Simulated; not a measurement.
**Zn started in the widest void in zincblende BeTe, 65 atoms, charge +2**

How high is the barrier for this jump? The start is relaxed, a band joins it to the far end, and PBEsol and HSE06 are the levels used.

Program: an electronic-structure code, PAW, plane waves. These are calculated values, not measurements.

### 1 Starting point

65 atoms (32 Be, 32 Te, 1 Zn); a = 11.209 Å, b = 11.209 Å, c = 11.209 Å, α = 90.00°, β = 90.00°, γ = 90.00°. All atoms were shaken off their sites by about 0.02 Å along each axis. Defect site 1: (0.375, 0.375, 0.375).

Steps to follow: (2) PBEsol relaxation at the single k point (¼, ¼, ¼), on 1 × NVIDIA GB200 with 8 threads of Arm Neoverse-V2; (3) HSE06 single point at the single k point (¼, ¼, ¼), on 1 × NVIDIA GB200 with 8 threads of Arm Neoverse-V2; (4) PBEsol band at the single k point (¼, ¼, ¼), on 1 × NVIDIA GB200 with 8 threads of Arm Neoverse-V2; (5) HSE06 single point at the single k point (¼, ¼, ¼), on 1 × NVIDIA GB200 with 8 threads of Arm Neoverse-V2.

### 2 PBEsol relaxation in the fixed cell

in.yaml reads:

```yaml
crystal:
  lattice:
    - [11.209443, 0.000000, 0.000000]
    - [0.000000, 11.209443, 0.000000]
    - [0.000000, 0.000000, 11.209443]
  atoms:
    - { symbol: Be, position: [0.999032, 0.001263, 0.998221] }
    - { symbol: Be, position: [0.999179, 0.002149, 0.502392] }
    - { symbol: Be, position: [0.000318, 0.499572, 0.000950] }
    - { symbol: Be, position: [0.999171, 0.497752, 0.498316] }
    - { symbol: Be, position: [0.501094, 0.002272, 0.998240] }
    - { symbol: Be, position: [0.498521, 0.001278, 0.500490] }
    - { symbol: Be, position: [0.499969, 0.497468, 0.001297] }
    - { symbol: Be, position: [0.501109, 0.501431, 0.499813] }
    - { symbol: Be, position: [0.252429, 0.248239, 0.998752] }
    - { symbol: Be, position: [0.252044, 0.250873, 0.498841] }
    - { symbol: Be, position: [0.245930, 0.746629, 0.000633] }
    - { symbol: Be, position: [0.247951, 0.751444, 0.501860] }
    - { symbol: Be, position: [0.749885, 0.249071, 0.000143] }
    - { symbol: Be, position: [0.748739, 0.248554, 0.501317] }
    - { symbol: Be, position: [0.746815, 0.748457, 0.997620] }
    - { symbol: Be, position: [0.748948, 0.750889, 0.500263] }
    - { symbol: Be, position: [0.249296, 0.996986, 0.251392] }
    - { symbol: Be, position: [0.246156, 0.997822, 0.749122] }
    - { symbol: Be, position: [0.249300, 0.499117, 0.250082] }
    - { symbol: Be, position: [0.246589, 0.498414, 0.747655] }
    - { symbol: Be, position: [0.751650, 0.000133, 0.249610] }
    - { symbol: Be, position: [0.748945, 0.998719, 0.749184] }
    - { symbol: Be, position: [0.751790, 0.503378, 0.252202] }
    - { symbol: Be, position: [0.748852, 0.502200, 0.749908] }
    - { symbol: Be, position: [0.000287, 0.249894, 0.248934] }
    - { symbol: Be, position: [0.000396, 0.248679, 0.747598] }
    - { symbol: Be, position: [0.000660, 0.748692, 0.248748] }
    - { symbol: Be, position: [0.998142, 0.752396, 0.749065] }
    - { symbol: Be, position: [0.501929, 0.256197, 0.248071] }
    - { symbol: Be, position: [0.499314, 0.252542, 0.749626] }
    - { symbol: Be, position: [0.502204, 0.748959, 0.249165] }
    - { symbol: Be, position: [0.498898, 0.749728, 0.752029] }
    - { symbol: Te, position: [0.124886, 0.125394, 0.124808] }
    - { symbol: Te, position: [0.126563, 0.124844, 0.627820] }
    - { symbol: Te, position: [0.124989, 0.624388, 0.123533] }
    - { symbol: Te, position: [0.122377, 0.625213, 0.624672] }
    - { symbol: Te, position: [0.624531, 0.124593, 0.127694] }
    - { symbol: Te, position: [0.625493, 0.127687, 0.622275] }
    - { symbol: Te, position: [0.625945, 0.623379, 0.128950] }
    - { symbol: Te, position: [0.624429, 0.623118, 0.625945] }
    - { symbol: Te, position: [0.374608, 0.373473, 0.124282] }
    - { symbol: Te, position: [0.377403, 0.375641, 0.625513] }
    - { symbol: Te, position: [0.373177, 0.875859, 0.125616] }
    - { symbol: Te, position: [0.372856, 0.874067, 0.627096] }
    - { symbol: Te, position: [0.874844, 0.378442, 0.127464] }
    - { symbol: Te, position: [0.877074, 0.376838, 0.624538] }
    - { symbol: Te, position: [0.876374, 0.873149, 0.127340] }
    - { symbol: Te, position: [0.874698, 0.878336, 0.628442] }
    - { symbol: Te, position: [0.374082, 0.129085, 0.375984] }
    - { symbol: Te, position: [0.376400, 0.124493, 0.878782] }
    - { symbol: Te, position: [0.372098, 0.624153, 0.375853] }
    - { symbol: Te, position: [0.375022, 0.623113, 0.872553] }
    - { symbol: Te, position: [0.874027, 0.122035, 0.374420] }
    - { symbol: Te, position: [0.873311, 0.124223, 0.878309] }
    - { symbol: Te, position: [0.874598, 0.622018, 0.373721] }
    - { symbol: Te, position: [0.877841, 0.623935, 0.875167] }
    - { symbol: Te, position: [0.128202, 0.376646, 0.371601] }
    - { symbol: Te, position: [0.127179, 0.377788, 0.874082] }
    - { symbol: Te, position: [0.120767, 0.875091, 0.372953] }
    - { symbol: Te, position: [0.129251, 0.873203, 0.874130] }
    - { symbol: Te, position: [0.626487, 0.375703, 0.372738] }
    - { symbol: Te, position: [0.624909, 0.374373, 0.877434] }
    - { symbol: Te, position: [0.627435, 0.874973, 0.372693] }
    - { symbol: Te, position: [0.623550, 0.869329, 0.875625] }
    - { symbol: Zn, position: [0.372375, 0.375905, 0.376521] }
  symmetry: { detect: false }
kpoints:
  mp_grid: { grid: [1, 1, 1], shift: [0.25, 0.25, 0.25] }
hamiltonian:
  xc: pbesol
total_charge: 2
scf:
  occupations: { method: fermi_dirac, width: 0.01 }
relax:
  f_tol: 0.03
  max_steps: 80
  escape_saddle: false
  adjacent_minimum: "off"
output:
  forces: true
  eigenvalues: true
  populations: true
  charged_corrections: { epsilon: 9 }
```

The run is started by

```sh
dft run in.yaml --threads 8 --pin off --max-ram 118750MiB --runs-dir r --events-out ev --progress --plain --backend cuda --devices 0, --max-vram 170GiB
```

From the report of the run (the log itself wasn't saved):

| item | value |
| --- | --- |
| plane waves | 27609 |
| k points | 1 |
| bands | 358 |
| electrons | 586 |
| SCF iterations of the last step | 6 |
| free energy (eV) | -227057.5639 |
| E at zero smearing (eV) | -227057.5639 |
| Fermi energy (eV) | 7.953 |
| largest force (eV/Å) | 0.034 on atom 38 |
| monopole term (eV) | 0.810 |

Wall time 4.4 s (1 × NVIDIA GB200 with 8 threads of Arm Neoverse-V2, shared host); peak host memory 2 GiB.

Step by step:

```
accepted step  energy change (eV)  largest force component (eV/Å)  SCF cycles
            1               0.000                           0.841           7
            2              -0.152                           0.748           6
            3              -0.708                           0.096           6
            4              -0.716                           0.038           7
            5              -0.716                           0.029           6
```

Largest shifts, less the median shift:

```csv
atom,shift (Å),dx,dy,dz
Be29,0.124,0.015,-0.120,-0.028
Be10,0.109,-0.072,-0.064,0.050
Te49,0.101,-0.004,-0.097,-0.026
Be8,0.099,0.053,0.047,0.069
Te57,0.096,-0.087,-0.035,0.023
Be9,0.095,-0.084,-0.038,-0.025
Be30,0.090,0.046,-0.073,0.027
Be19,0.084,-0.047,0.046,-0.053
```

Neighbours of the placed atom Zn65, before and after:

```csv
atom,before (Å),after (Å),own shift (Å)
Be19,2.412,2.507,0.084
Be29,2.446,2.511,0.120
Be10,2.380,2.514,0.107
Be8,2.444,2.531,0.103
Te51,2.783,2.837,0.073
Te61,2.849,2.845,0.053
Te42,2.792,2.848,0.047
Te41,2.828,2.855,0.042
```

Top filled level 7.405 eV, lowest empty level 8.496 eV: 1.09 eV apart at the single k point (¼, ¼, ¼).

### 3 HSE06 single point

in.yaml reads:

```yaml
crystal:
  lattice:
    - [11.209443, 0.000000, 0.000000]
    - [0.000000, 11.209443, 0.000000]
    - [0.000000, 0.000000, 11.209443]
  atoms:
    - { symbol: Be, position: [0.997802, 0.997880, 0.998078] }
    - { symbol: Be, position: [0.999113, 0.999078, 0.499310] }
    - { symbol: Be, position: [0.998895, 0.499193, 0.999272] }
    - { symbol: Be, position: [0.998315, 0.502834, 0.502894] }
    - { symbol: Be, position: [0.499060, 0.999134, 0.999404] }
    - { symbol: Be, position: [0.502808, 0.998381, 0.503181] }
    - { symbol: Be, position: [0.502633, 0.502861, 0.998508] }
    - { symbol: Be, position: [0.505917, 0.505896, 0.506245] }
    - { symbol: Be, position: [0.245019, 0.245187, 0.996782] }
    - { symbol: Be, position: [0.245675, 0.245508, 0.503576] }
    - { symbol: Be, position: [0.249322, 0.750184, 0.999093] }
    - { symbol: Be, position: [0.246453, 0.752086, 0.503486] }
    - { symbol: Be, position: [0.749969, 0.249326, 0.999041] }
    - { symbol: Be, position: [0.752172, 0.246414, 0.503749] }
    - { symbol: Be, position: [0.750495, 0.750640, 0.999060] }
    - { symbol: Be, position: [0.751104, 0.751190, 0.500018] }
    - { symbol: Be, position: [0.245166, 0.996919, 0.245433] }
    - { symbol: Be, position: [0.249478, 0.998823, 0.750289] }
    - { symbol: Be, position: [0.245157, 0.503490, 0.245606] }
    - { symbol: Be, position: [0.246543, 0.503333, 0.752115] }
    - { symbol: Be, position: [0.749958, 0.998874, 0.249851] }
    - { symbol: Be, position: [0.750713, 0.998702, 0.750937] }
    - { symbol: Be, position: [0.751879, 0.503289, 0.246776] }
    - { symbol: Be, position: [0.751201, 0.499644, 0.751516] }
    - { symbol: Be, position: [0.996600, 0.245200, 0.245289] }
    - { symbol: Be, position: [0.998885, 0.249545, 0.750236] }
    - { symbol: Be, position: [0.998629, 0.750169, 0.249640] }
    - { symbol: Be, position: [0.998781, 0.750569, 0.750801] }
    - { symbol: Be, position: [0.503390, 0.245797, 0.245855] }
    - { symbol: Be, position: [0.503476, 0.246360, 0.752292] }
    - { symbol: Be, position: [0.503102, 0.752060, 0.246800] }
    - { symbol: Be, position: [0.499661, 0.751231, 0.751543] }
    - { symbol: Te, position: [0.122995, 0.123110, 0.123110] }
    - { symbol: Te, position: [0.123351, 0.123476, 0.626558] }
    - { symbol: Te, position: [0.123166, 0.626502, 0.123491] }
    - { symbol: Te, position: [0.124262, 0.626149, 0.626146] }
    - { symbol: Te, position: [0.626243, 0.123499, 0.123659] }
    - { symbol: Te, position: [0.626077, 0.124336, 0.626225] }
    - { symbol: Te, position: [0.625926, 0.626134, 0.124487] }
    - { symbol: Te, position: [0.628385, 0.628494, 0.628716] }
    - { symbol: Te, position: [0.373578, 0.373828, 0.120738] }
    - { symbol: Te, position: [0.376269, 0.376215, 0.629495] }
    - { symbol: Te, position: [0.374884, 0.874767, 0.124795] }
    - { symbol: Te, position: [0.375428, 0.875464, 0.625451] }
    - { symbol: Te, position: [0.874550, 0.375063, 0.124818] }
    - { symbol: Te, position: [0.875340, 0.375561, 0.625531] }
    - { symbol: Te, position: [0.874648, 0.874957, 0.125272] }
    - { symbol: Te, position: [0.875530, 0.875692, 0.625383] }
    - { symbol: Te, position: [0.373795, 0.120703, 0.373943] }
    - { symbol: Te, position: [0.374977, 0.124732, 0.874730] }
    - { symbol: Te, position: [0.376092, 0.629258, 0.376321] }
    - { symbol: Te, position: [0.375275, 0.625491, 0.875490] }
    - { symbol: Te, position: [0.874651, 0.124763, 0.375170] }
    - { symbol: Te, position: [0.874766, 0.125222, 0.874927] }
    - { symbol: Te, position: [0.875292, 0.625437, 0.375652] }
    - { symbol: Te, position: [0.875445, 0.625350, 0.875755] }
    - { symbol: Te, position: [0.120548, 0.373797, 0.373859] }
    - { symbol: Te, position: [0.124570, 0.375164, 0.874773] }
    - { symbol: Te, position: [0.124662, 0.874761, 0.375098] }
    - { symbol: Te, position: [0.124980, 0.874955, 0.874865] }
    - { symbol: Te, position: [0.629235, 0.376156, 0.376563] }
    - { symbol: Te, position: [0.625268, 0.375517, 0.875539] }
    - { symbol: Te, position: [0.625219, 0.875444, 0.375632] }
    - { symbol: Te, position: [0.625147, 0.875744, 0.875789] }
    - { symbol: Zn, position: [0.375398, 0.376148, 0.375437] }
  symmetry: { detect: false }
kpoints:
  mp_grid: { grid: [1, 1, 1], shift: [0.25, 0.25, 0.25] }
hamiltonian:
  xc: hse06
total_charge: 2
scf:
  occupations: { method: fermi_dirac, width: 0.01 }
output:
  forces: true
  eigenvalues: true
  populations: true
  charged_corrections: { epsilon: 9 }
  eigenstates: { kpoints: [[0.25, 0.25, 0.25]], e_range: [-6.0, 6.0], localisation: true }
```

The run is started by

```sh
dft run in.yaml --threads 8 --pin off --max-ram 118750MiB --runs-dir r --events-out ev --progress --plain --backend cuda --devices 0, --max-vram 170GiB
```

The log of this run was not kept. Its report gave:

```csv
item,value
plane waves,27609
k points,1
bands,358
electrons,586
SCF iterations,21
outer exchange loops,2
free energy (eV),-229835.3396
E at zero smearing (eV),-229835.3396
Fermi energy (eV),7.973
largest force (eV/Å),0.139 on atom 29
monopole term (eV),0.810
```

Wall time 23 s (1 × NVIDIA GB200 with 8 threads of Arm Neoverse-V2, shared host); peak host memory 4.4 GiB.

Top filled level 7.036 eV, lowest empty level 8.905 eV: 1.87 eV apart at the single k point (¼, ¼, ¼).

Frontier states and how far they spread:

```
level (eV)  spin  filling  atoms sharing it  main element  its share  largest atom
     -0.52  both     2.00              48.9            Te       0.65             –
     -0.52  both     2.00              48.2            Te       0.66             –
     -0.49  both     2.00              49.0            Te       0.66             –
     -0.01  both     2.00              55.2            Te       0.69             –
      0.00  both     2.00              55.1            Te       0.69             –
      1.87  both     0.00              11.4            Te       0.39   Zn65 (0.27)
```

The largest force by HSE06 is 0.14 eV/Å, on Be29: the geometry is not this level's minimum.

### 4 Nudged elastic band for the jump

Changes to in.yaml since step 3:

```diff
@@ -75,3 +75,3 @@
 hamiltonian:
-  xc: hse06
+  xc: pbesol
 total_charge: 2
@@ -79,7 +79,72 @@
   occupations: { method: fermi_dirac, width: 0.01 }
-output:
-  forces: true
-  eigenvalues: true
-  populations: true
-  charged_corrections: { epsilon: 9 }
-  eigenstates: { kpoints: [[0.25, 0.25, 0.25]], e_range: [-6.0, 6.0], localisation: true }
+neb:
+  images: 5
+  f_tol: 0.06
+  max_iterations: 90
+  relax_end_points: true
+  final_atoms:
+    - { symbol: Be, position: [0.997802, 0.997880, 0.998078] }
+    - { symbol: Be, position: [0.999113, 0.999078, 0.499310] }
+    - { symbol: Be, position: [0.998895, 0.499193, 0.999272] }
+    - { symbol: Be, position: [0.998315, 0.502834, 0.502894] }
+    - { symbol: Be, position: [0.499060, 0.999134, 0.999404] }
+    - { symbol: Be, position: [0.502808, 0.998381, 0.503181] }
+    - { symbol: Be, position: [0.502633, 0.502861, 0.998508] }
+    - { symbol: Be, position: [0.505917, 0.505896, 0.506245] }
+    - { symbol: Be, position: [0.245019, 0.245187, 0.996782] }
+    - { symbol: Be, position: [0.245675, 0.245508, 0.503576] }
+    - { symbol: Be, position: [0.249322, 0.750184, 0.999093] }
+    - { symbol: Be, position: [0.246453, 0.752086, 0.503486] }
+    - { symbol: Be, position: [0.749969, 0.249326, 0.999041] }
+    - { symbol: Be, position: [0.752172, 0.246414, 0.503749] }
+    - { symbol: Be, position: [0.750495, 0.750640, 0.999060] }
+    - { symbol: Be, position: [0.751104, 0.751190, 0.500018] }
+    - { symbol: Be, position: [0.245166, 0.996919, 0.245433] }
+    - { symbol: Be, position: [0.249478, 0.998823, 0.750289] }
+    - { symbol: Be, position: [0.245157, 0.503490, 0.245606] }
+    - { symbol: Be, position: [0.246543, 0.503333, 0.752115] }
+    - { symbol: Be, position: [0.749958, 0.998874, 0.249851] }
+    - { symbol: Be, position: [0.750713, 0.998702, 0.750937] }
+    - { symbol: Be, position: [0.751879, 0.503289, 0.246776] }
+    - { symbol: Be, position: [0.751201, 0.499644, 0.751516] }
+    - { symbol: Be, position: [0.996600, 0.245200, 0.245289] }
+    - { symbol: Be, position: [0.998885, 0.249545, 0.750236] }
+    - { symbol: Be, position: [0.998629, 0.750169, 0.249640] }
+    - { symbol: Be, position: [0.998781, 0.750569, 0.750801] }
+    - { symbol: Be, position: [0.503390, 0.245797, 0.245855] }
+    - { symbol: Be, position: [0.503476, 0.246360, 0.752292] }
+    - { symbol: Be, position: [0.503102, 0.752060, 0.246800] }
+    - { symbol: Be, position: [0.499661, 0.751231, 0.751543] }
+    - { symbol: Te, position: [0.122995, 0.123110, 0.123110] }
+    - { symbol: Te, position: [0.123351, 0.123476, 0.626558] }
+    - { symbol: Te, position: [0.123166, 0.626502, 0.123491] }
+    - { symbol: Te, position: [0.124262, 0.626149, 0.626146] }
+    - { symbol: Te, position: [0.626243, 0.123499, 0.123659] }
+    - { symbol: Te, position: [0.626077, 0.124336, 0.626225] }
+    - { symbol: Te, position: [0.625926, 0.626134, 0.124487] }
+    - { symbol: Te, position: [0.628385, 0.628494, 0.628716] }
+    - { symbol: Te, position: [0.373578, 0.373828, 0.120738] }
+    - { symbol: Te, position: [0.376269, 0.376215, 0.629495] }
+    - { symbol: Te, position: [0.374884, 0.874767, 0.124795] }
+    - { symbol: Te, position: [0.375428, 0.875464, 0.625451] }
+    - { symbol: Te, position: [0.874550, 0.375063, 0.124818] }
+    - { symbol: Te, position: [0.875340, 0.375561, 0.625531] }
+    - { symbol: Te, position: [0.874648, 0.874957, 0.125272] }
+    - { symbol: Te, position: [0.875530, 0.875692, 0.625383] }
+    - { symbol: Te, position: [0.373795, 0.120703, 0.373943] }
+    - { symbol: Te, position: [0.374977, 0.124732, 0.874730] }
+    - { symbol: Te, position: [0.376092, 0.629258, 0.376321] }
+    - { symbol: Te, position: [0.375275, 0.625491, 0.875490] }
+    - { symbol: Te, position: [0.874651, 0.124763, 0.375170] }
+    - { symbol: Te, position: [0.874766, 0.125222, 0.874927] }
+    - { symbol: Te, position: [0.875292, 0.625437, 0.375652] }
+    - { symbol: Te, position: [0.875445, 0.625350, 0.875755] }
+    - { symbol: Te, position: [0.120548, 0.373797, 0.373859] }
+    - { symbol: Te, position: [0.124570, 0.375164, 0.874773] }
+    - { symbol: Te, position: [0.124662, 0.874761, 0.375098] }
+    - { symbol: Te, position: [0.124980, 0.874955, 0.874865] }
+    - { symbol: Te, position: [0.629235, 0.376156, 0.376563] }
+    - { symbol: Te, position: [0.625268, 0.375517, 0.875539] }
+    - { symbol: Te, position: [0.625219, 0.875444, 0.375632] }
+    - { symbol: Te, position: [0.625147, 0.875744, 0.875789] }
+    - { symbol: Zn, position: [0.500398, 0.501148, 0.250437] }
```

The run is started by

```sh
dft run in.yaml --threads 8 --pin off --max-ram 118750MiB --runs-dir r --events-out ev --progress --plain --backend cuda --devices 0, --max-vram 170GiB
```

From the report of the run (the log itself wasn't saved):

```
                           item            value
                    plane waves            27609
                       k points                1
                          bands              358
                      electrons              586
SCF iterations of the last step                7
               free energy (eV)     -227056.9755
        E at zero smearing (eV)     -227056.9755
              Fermi energy (eV)            8.228
           largest force (eV/Å)  0.028 on atom 7
```

Run time: 22 s. Hardware: 1 × NVIDIA GB200 with 8 threads of Arm Neoverse-V2, shared host; peak host memory 2.9 GiB.

Images of the final band:

```
image  path (Å)  energy (eV)  Zn65: x      y  z (Å)
    0      0.00        0.000    4.206  4.210  4.207
    1      0.43        0.107    4.409  4.411  3.984
    2      0.85        0.322    4.633  4.635  3.746
    3      1.28        0.512    4.864  4.866  3.503
    4      1.70        0.590    5.100  5.102  3.256
    5      2.17        0.496    5.353  5.355  2.986
    6      2.64        0.424    5.554  5.556  2.757
```

At the highest image the nearest atoms to Zn65 are Be19 at 2.50 Å, Be29 at 2.50 Å, Te41 at 2.50 Å, Te51 at 2.51 Å, Te61 at 2.51 Å.

The barrier read from these images is 0.59 eV, at the single k point (¼, ¼, ¼) in a cell of 65 atoms; the order of the top was left open.

(Continued in part 2 of 2.)
